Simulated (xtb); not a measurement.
# GFN2-xTB (ALPB dioxane, reference state reference) run of triplet TeBr2

Aim: a geometry optimisation of triplet TeBr2. 

Program for the calculation: xtb 6.7.1.

2 further runs of the same task are left out: 2 set aside as unsound or not needed.

**1. The structure to begin with**

TeBr2 has 3 atoms, charge 0, and is taken as a triplet. SMILES of the parent species: `Br[Te]Br`. The shape comes from GFN2-xTB, which is rough for such elements, and wasn't checked as a minimum. That shape belongs to the parent species and isn't relaxed for this state. The run starts from this shape.

Bond lengths: Te1–Br2 2.485 Å, Te1–Br3 2.485 Å. Angles: Br2–Te1–Br3 97.6°.

**2. A structure relaxation at GFN2-xTB (ALPB dioxane, reference state reference)**

Input file geo.gen:

```
3 C
 Te Br
   1  1      0.00521000     -0.00710000     -1.09057000
   2  2      1.86755000     -0.01816000      0.55432000
   3  2     -1.87276000      0.02525000      0.53625000
```

On the command line:

```
$ xtb geo.gen --opt lax --uhf 2 --alpb dioxane reference --gfn 2 --norestart --dipole | tee run.log
```

The log of the run:

```text
* xtb version 6.7.1
[...]
      * Solvation model:               ALPB
        Solvent                        dioxane
[...]
        Solvent mass                       8.8110E+01 g/mol
[...]
          :  # basis functions                  30          :
[...]
          :  # electrons                        20          :
[...]
          :  Hamiltonian                  GFN2-xTB          :
[...]
          :  net charge                          0          :
          :  unpaired electrons                  2          :
[...]
   *** convergence criteria satisfied after 17 iterations ***
[...]
   *** GEOMETRY OPTIMIZATION CONVERGED AFTER 12 ITERATIONS ***
[...]
   *** convergence criteria satisfied after 3 iterations ***
[...]
         ::                     SUMMARY                     ::
         :::::::::::::::::::::::::::::::::::::::::::::::::::::
         :: total energy             -11.267222023575 Eh    ::
         :: total w/o Gsasa/hb       -11.256738631657 Eh    ::
         :: gradient norm              0.000412050659 Eh/a0 ::
         :: HOMO-LUMO gap              2.115833003947 eV    ::
         ::.................................................::
         :: SCC energy               -11.271806073890 Eh    ::
         :: -> isotropic ES            0.013219638387 Eh    ::
         :: -> anisotropic ES          0.000394112784 Eh    ::
         :: -> anisotropic XC         -0.017733195742 Eh    ::
         :: -> dispersion             -0.003016845074 Eh    ::
         :: -> Gsolv                  -0.013000885372 Eh    ::
         ::    -> Gelec               -0.002517493454 Eh    ::
         ::    -> Gsasa               -0.012097065360 Eh    ::
         ::    -> Ghb                  0.000000000000 Eh    ::
         ::    -> Gshift               0.001613673442 Eh    ::
[...]
        11        1.0000           -0.3744388             -10.1890 (HOMO)
        12                         -0.2966834              -8.0732 (LUMO)
[...]
     #   Z          covCN         q      C6AA      α(0)
     1  52 Te       1.437     0.197   409.204    37.533
     2  35 Br       0.854     0.039   183.740    21.855
     3  35 Br       0.585    -0.236   188.131    22.102
[...]
     #   Z sym  total        # sym  WBO       # sym  WBO       # sym  WBO
 ---------------------------------------------------------------------------
     1  52 Te   2.399 --     2 Br   1.432     3 Br   0.966
     2  35 Br   1.529 --     1 Te   1.432
     3  35 Br   1.063 --     1 Te   0.966
 ---------------------------------------------------------------------------
[...]
molecular dipole:
                 x           y           z       tot (Debye)
 q only:        1.136      -0.018      -0.748
   full:        0.247      -0.017      -2.222       5.683
molecular quadrupole (traceless):
[...]
          | TOTAL ENERGY              -11.267222023575 Eh   |
          | GRADIENT NORM               0.000412050659 Eh/α |
          | HOMO-LUMO GAP               2.115833003947 eV   |
           -------------------------------------------------
[...]
```

Standard error:

```text
normal termination of xtb
```

It took 0.13 s on 1 thread of AMD EPYC 7R43 (Zen 3), shared host.

Steps, from the record of the run:

```csv
step,energy from the first frame kept (eV)
0,0.0000
1,-0.2611
2,-0.5351
3,-0.5622
4,-0.5917
5,-0.6420
6,-0.8010
7,-0.8214
8,-0.8345
9,-0.8392
10,-0.8399
11,-0.8401
```

After the run. Bond lengths: Te1–Br2 2.436 Å, Te1–Br3 3.021 Å. Angles: Br2–Te1–Br3 90.9°.

**3. Results**

At GFN2-xTB (ALPB dioxane, reference state reference):

| quantity | value |
| --- | --- |
| total energy at the end | -11.26722 Eh |
| dipole moment | 5.68 D |
| HOMO energy (partly filled) | -10.19 eV |
| LUMO energy | -8.07 eV |
| dispersion energy | -7.92 kJ/mol |
| solvent term in the energy | -34.1 kJ/mol |
| mean polarisability (D4 model) | 81.5 bohr³ |

**Reading.** At the final geometry: Bond lengths: Te1–Br2 2.436 Å, Te1–Br3 3.021 Å. Angles: Br2–Te1–Br3 90.9°. The optimisation took 12 steps and changed the energy by -0.840 eV.
